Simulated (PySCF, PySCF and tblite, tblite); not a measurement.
# C6H14OSSe: conformers and averaged spectra, part 4 of 4

PySCF and tblite. Atoms count from 0.

### 10 Shieldings, conformer 4: wB97X-D/6-31G*

What the job is given:

```
{"job": {"xc": "wB97X-D", "basis": "6-31G*", "kind": "nmr", "pop": false}, "charge": 0, "multiplicity": 1}
C     -2.528416     1.055838    -1.032545
C     -2.292034     0.167482     0.174223
O     -1.885140    -1.114826    -0.282178
C     -1.526457    -1.988244     0.715285
S      0.103102    -1.587127     1.480653
C      1.118954    -1.609155    -0.038814
C      2.118725    -0.476993    -0.043094
Se     1.227030     1.283782     0.004477
C      2.847759     2.333421    -0.254399
H     -1.596262     1.189596    -1.576074
H     -3.259765     0.600058    -1.694495
H     -2.890444     2.026400    -0.707329
H     -3.208414     0.062200     0.773665
H     -1.505207     0.596493     0.812588
H     -2.231960    -2.002194     1.554294
H     -1.441585    -2.981116     0.270274
H      0.417734    -1.512028    -0.869019
H      1.632621    -2.571203    -0.090255
H      2.774326    -0.529186     0.829038
H      2.720447    -0.505421    -0.955862
H      2.565926     3.382293    -0.232363
H      3.290553     2.088074    -1.216567
H      3.543758     2.118842     0.552835
```

Standard output:

```text
coarse grid: 84520 points
cycle   1  E = -3111.5622424273  dE =  1.883e-01  |g| = 6.102e-01  |ddm| = 4.289e+00
cycle   2  E = -3111.5765337353  dE = -1.429e-02  |g| = 6.316e-01  |ddm| = 1.055e+00
cycle   3  E = -3111.6496516951  dE = -7.312e-02  |g| = 6.987e-02  |ddm| = 4.746e-01
cycle   4  E = -3111.6506321566  dE = -9.805e-04  |g| = 2.757e-02  |ddm| = 1.046e-01
cycle   5  E = -3111.6508415971  dE = -2.094e-04  |g| = 7.892e-03  |ddm| = 4.203e-02
cycle   6  E = -3111.6508592870  dE = -1.769e-05  |g| = 1.594e-03  |ddm| = 1.233e-02
cycle   7  E = -3111.6508604215  dE = -1.134e-06  |g| = 5.715e-04  |ddm| = 4.590e-03
final grid: 178488 points
cycle   8  E = -3111.6496823154  dE = -2.521e-06  |g| = 8.353e-04  |ddm| = 4.234e-03
cycle   9  E = -3111.6496824221  dE = -1.068e-07  |g| = 6.971e-04  |ddm| = 1.501e-03
cycle  10  E = -3111.6496825251  dE = -1.030e-07  |g| = 1.251e-04  |ddm| = 6.128e-04
cycle  11  E = -3111.6496825301  dE = -4.966e-09  |g| = 6.399e-05  |ddm| = 2.319e-04
cycle  12  E = -3111.6496825313  dE = -1.275e-09  |g| = 1.529e-05  |ddm| = 1.223e-04
cycle  13  E = -3111.6496825315  dE = -1.337e-10  |g| = 5.959e-06  |ddm| = 4.619e-05
converged SCF energy = -3111.6496825315

GIAO shielding tensors (ppm)
atom      isotropic    diamagn.    paramagn.     s11        s22        s33       span
  0 C      180.542     248.740     -68.199    168.688    179.012    193.925     25.237
  1 C      135.171     244.655    -109.484    102.000    125.750    177.764     75.765
  2 O      299.936     394.767     -94.831    276.652    303.279    319.877     43.225
  3 C      124.683     244.855    -120.172     86.943    124.452    162.653     75.710
  4 S      538.635    1056.637    -518.001    398.273    453.387    764.246    365.972
  5 C      168.421     250.643     -82.223    148.492    176.952    179.817     31.325
  6 C      161.403     246.073     -84.670    126.518    177.111    180.579     54.061
  7 Se    1834.202    2999.749   -1165.547   1542.803   1657.126   2302.678    759.875
  8 C      183.538     249.298     -65.761    169.204    183.076    198.333     29.128
  9 H       30.694      30.790      -0.096     25.223     31.442     35.418     10.195
 10 H       31.205      29.652       1.552     27.093     29.004     37.517     10.423
 11 H       31.628      29.745       1.882     28.059     28.754     38.070     10.011
 12 H       29.285      30.257      -0.971     24.799     28.379     34.679      9.880
 13 H       27.940      30.553      -2.613     24.916     28.845     30.058      5.143
 14 H       28.399      29.336      -0.937     22.178     27.850     35.170     12.992
 15 H       27.609      29.297      -1.688     20.481     28.164     34.182     13.701
 16 H       29.590      32.316      -2.727     25.923     29.833     33.012      7.089
 17 H       29.356      30.302      -0.947     22.409     28.729     36.929     14.520
 18 H       29.610      30.713      -1.103     23.865     29.044     35.919     12.054
 19 H       29.842      30.813      -0.972     23.082     29.453     36.990     13.907
 20 H       30.985      29.645       1.340     25.200     27.702     40.054     14.854
 21 H       30.578      29.694       0.884     24.271     28.487     38.976     14.705
 22 H       30.700      29.333       1.367     24.302     28.593     39.204     14.901
```

Wall time 57 s (1 thread of Arm Neoverse V2, shared host); peak memory 1.1 GiB.

In short: HOMO -7.51 eV, LUMO 2.49 eV; dipole 1.20 D.

### 11 Single-point energy, conformer 4: PBE0/6-31G*

The job, as its differences from that of step 10:

```diff
@@ -1,2 +1,2 @@
-{"job": {"xc": "wB97X-D", "basis": "6-31G*", "kind": "nmr", "pop": false}, "charge": 0, "multiplicity": 1}
+{"job": {"xc": "PBE0", "basis": "6-31G*", "kind": "sp"}, "charge": 0, "multiplicity": 1}
 C     -2.528416     1.055838    -1.032545
```

Standard output:

```text
coarse grid: 84520 points
cycle   1  E = -3110.8243119786  dE = -6.633e-02  |g| = 5.800e-01  |ddm| = 4.365e+00
cycle   2  E = -3110.7813017601  dE =  4.301e-02  |g| = 7.691e-01  |ddm| = 1.274e+00
cycle   3  E = -3110.8970379527  dE = -1.157e-01  |g| = 1.051e-01  |ddm| = 7.442e-01
cycle   4  E = -3110.8992828597  dE = -2.245e-03  |g| = 3.032e-02  |ddm| = 1.441e-01
cycle   5  E = -3110.8995039945  dE = -2.211e-04  |g| = 8.716e-03  |ddm| = 4.018e-02
cycle   6  E = -3110.8995211018  dE = -1.711e-05  |g| = 2.829e-03  |ddm| = 1.147e-02
cycle   7  E = -3110.8995231040  dE = -2.002e-06  |g| = 4.308e-04  |ddm| = 3.473e-03
final grid: 178488 points
cycle   8  E = -3110.8994168021  dE = -1.122e-07  |g| = 5.344e-04  |ddm| = 2.207e-03
cycle   9  E = -3110.8994167322  dE =  6.996e-08  |g| = 7.485e-04  |ddm| = 1.357e-03
cycle  10  E = -3110.8994168709  dE = -1.387e-07  |g| = 6.212e-05  |ddm| = 8.305e-04
cycle  11  E = -3110.8994168717  dE = -8.777e-10  |g| = 1.270e-05  |ddm| = 7.310e-05
converged SCF energy = -3110.8994168717
```

Wall time 19 s (1 thread of Arm Neoverse V2, shared host).

This run: HOMO -5.69 eV, LUMO 0.69 eV; dipole 1.24 D.

### 12 Averages: properties at wB97X-D/6-31G*

What the job is given:

```
{"job": {"study": "conf", "smiles": "CCOCSCC[Se]C", "search": {"seed": 7970, "n_embed": 200, "ff_keep": 30, "window": 3.0, "nmax": 10, "temps": [250, 273.15, 298.15, 323.15, 373.15], "t_ref": 298.15, "order": 0.001}, "level": {"nmr": {"xc": "wB97X-D", "basis": "6-31G*"}, "sp": {"xc": "PBE0", "basis": "6-31G*"}}, "kind": "conf"}, "charge": 0, "multiplicity": 1}
C     -2.650502    -1.966039    -0.603846
C     -2.354653    -0.600721    -1.198308
O     -2.010498     0.286715    -0.146109
C     -1.643802     1.547438    -0.563619
S     -0.014275     1.616872    -1.412795
C      1.098316     1.376672     0.013448
C      1.056033    -0.048380     0.511258
Se     2.272960    -0.339686     2.034249
C      3.967366    -0.236149     1.064983
H     -1.772281    -2.349193    -0.091109
H     -3.463175    -1.889847     0.113205
H     -2.932303    -2.656776    -1.393176
H     -3.233178    -0.207377    -1.731341
H     -1.519621    -0.659591    -1.910871
H     -2.351354     1.973616    -1.285945
H     -1.576928     2.179292     0.323170
H      0.803861     2.082611     0.791071
H      2.086898     1.643011    -0.359639
H      0.060242    -0.303757     0.876921
H      1.344030    -0.749083    -0.275265
H      4.143635     0.783089     0.730833
H      3.934549    -0.919023     0.219718
H      4.749928    -0.536710     1.755933
```

Standard output:

```text
conformer  sym    E(xTB)   E(DFT)   G(298.15 K)  weight  dipole/D
    1     C1      0.000    0.000    0.000   0.7579    1.249
    2     C1      0.879    1.001    0.817   0.1910    2.393
    3     C1      2.408    2.458    1.648   0.0470    1.527
    4     C1      1.555    2.881    3.091   0.0041    1.239

mean shielding (ppm) by class
class atoms           250 K   273.15 K   298.15 K   323.15 K   373.15 K
  0 C  0            180.885    180.883    180.882     180.88    180.877
  1 C  1            135.587    135.586    135.585    135.585    135.585
  2 O  2            282.551    282.724    282.945    283.192    283.732
  3 C  3            118.522    118.583    118.658    118.742    118.923
  4 S  4            519.087    519.321    519.614    519.937    520.631
  5 C  5            158.638    158.809    159.005    159.208    159.617
  6 C  6            161.217    161.253    161.297    161.344     161.44
  7 Se 7           1802.759   1803.953   1805.177   1806.323   1808.365
  8 C  8            184.061    184.001    183.939     183.88    183.773
  9 H  9,10,11       31.313     31.313     31.313     31.313     31.313
 10 H  12,13         28.738     28.738     28.738     28.738     28.738
 11 H  14,15         27.655     27.658     27.662     27.666     27.675
 12 H  16,17         29.701     29.701       29.7     29.698     29.695
 13 H  18,19         29.538     29.537     29.537     29.539     29.543
 14 H  20,21,22      30.705     30.705     30.705     30.704     30.704
```

The search (ETKDG, UFF, GFN2-xTB) embedded 200 structures, kept 103 distinct ones after the force field and 5 after xTB; 4 were carried on (window 3.0 kcal/mol at the search's own energies). Energies: PBE0/6-31G* with D3(BJ).

Conformer by conformer (298 K):

```tsv
no.	group	mirror pair	ΔE xTB	ΔE DFT	ΔG	weight (%)	μ (D)	C0–C1–O2–C3 (°)	C1–O2–C3–S4 (°)	O2–C3–S4–C5 (°)	C3–S4–C5–C6 (°)	A, B, C (GHz)
1	C1	yes	0.00	0.00	0.00	75.8	1.25	176	-71	-73	72	1.44, 0.41, 0.35
2	C1	yes	0.88	1.00	0.82	19.1	2.39	177	-71	-75	71	1.32, 0.43, 0.35
3	C1	yes	2.41	2.46	1.65	4.7	1.53	176	-71	-59	151	1.58, 0.35, 0.31
4	C1	yes	1.55	2.88	3.09	0.4	1.24	175	-73	-56	139	1.31, 0.65, 0.47
```

Energies in kcal/mol. ΔG holds xTB vibrations and rotation, symmetry numbers and mirror pairs.

Weights (%) by temperature:

```tsv
no.	250 K	273 K	298 K	323 K	373 K
1	82.1	79.0	75.8	72.7	67.1
2	15.3	17.3	19.1	20.6	23.0
3	2.4	3.4	4.7	6.1	8.9
4	0.2	0.3	0.4	0.6	0.9
```

Other ways of weighting, at the same temperature:

```tsv
scheme	1	2	3	4	mean μ (D)
DFT free energy	76	19	5	0	1.48
DFT energy, symmetry counted	83	15	1	1	1.43
DFT energy alone	83	15	1	1	1.43
xTB energy, symmetry counted	76	17	1	6	1.45
xTB free energy	70	22	5	4	1.51
lowest conformer only	100	0	0	0	1.25
equal weights	25	25	25	25	1.60
```

Shifts against references run at the same level (1H TMS 32.52, 17O H2O 326.7, 13C TMS 196.9 ppm of shielding), by class of atoms, at 298 K:

```tsv
atoms	environment	no. 1	no. 2	no. 3	average
C3	sp3 CH2 bonded to O and S	78.5	78.6	72.9	78.2
C1	sp3 CH2 bonded to O	61.2	61.4	61.1	61.3
C5	sp3 CH2 bonded to S	38.9	36.2	28.2	37.8
C6	sp3 CH2 bonded to Se	35.7	35.5	32.6	35.6
C0	methyl carbon	16.0	16.0	16.0	16.0
C8	methyl carbon bonded to Se	12.4	14.4	14.5	12.9
H14, H15	hydrogen on an sp3 CH2 bonded to O and S	4.87	4.86	4.61	4.86
H12, H13	hydrogen on an sp3 CH2 bonded to O	3.78	3.76	3.79	3.78
H18, H19	hydrogen on an sp3 CH2 bonded to Se	2.96	3.14	2.69	2.98
H16, H17	hydrogen on an sp3 CH2 bonded to S	2.82	2.78	2.94	2.82
H20, H21, H22	hydrogen on a methyl carbon bonded to Se	1.81	1.81	1.84	1.81
H9, H10, H11	hydrogen on a methyl carbon	1.21	1.17	1.23	1.20
O2	ether oxygen	44.4	45.6	26.9	43.7
S4	sulfide sulfur	519 (σ)	518 (σ)	541 (σ)	520 (σ)
Se7	selenium bonded to 2 C	1795 (σ)	1839 (σ)	1825 (σ)	1805 (σ)
```

Effective distances for nuclear Overhauser effects, ⟨r⁻⁶⟩^(−1/6) over all pairs of two classes (Å): H9···H12 2.61; H16···H18 2.69; H12···H14 2.81; H14···H16 2.99; H18···H20 3.25; H16···H20 3.29; H12···H18 3.61; H14···H18 3.61.

### 13 Summary of results

This closing draws on all 4 parts.

```
                            quantity                                                value
                          conformers  4; the first in weight is no. 1 (C1), 76 % at 298 K
             root-mean-square dipole                                               1.55 D
averaged 13C shifts (wB97X-D/6-31G*)               78.2, 61.3, 37.8, 35.6, 16.0, 12.9 ppm
 averaged 1H shifts (wB97X-D/6-31G*)               4.86, 3.78, 2.98, 2.82, 1.81, 1.20 ppm
```

What this shows: Conformer 1 leads with 76 % at 298 K, and its share goes from 82 % at 250 K to 67 % at 373 K. Among conformers over 5 %, C5 differs by 2.7 ppm, while the average moves by 1.0 ppm from 250 to 373 K. Spin-orbit coupling is left out, which matters at and beside the heavy atoms.
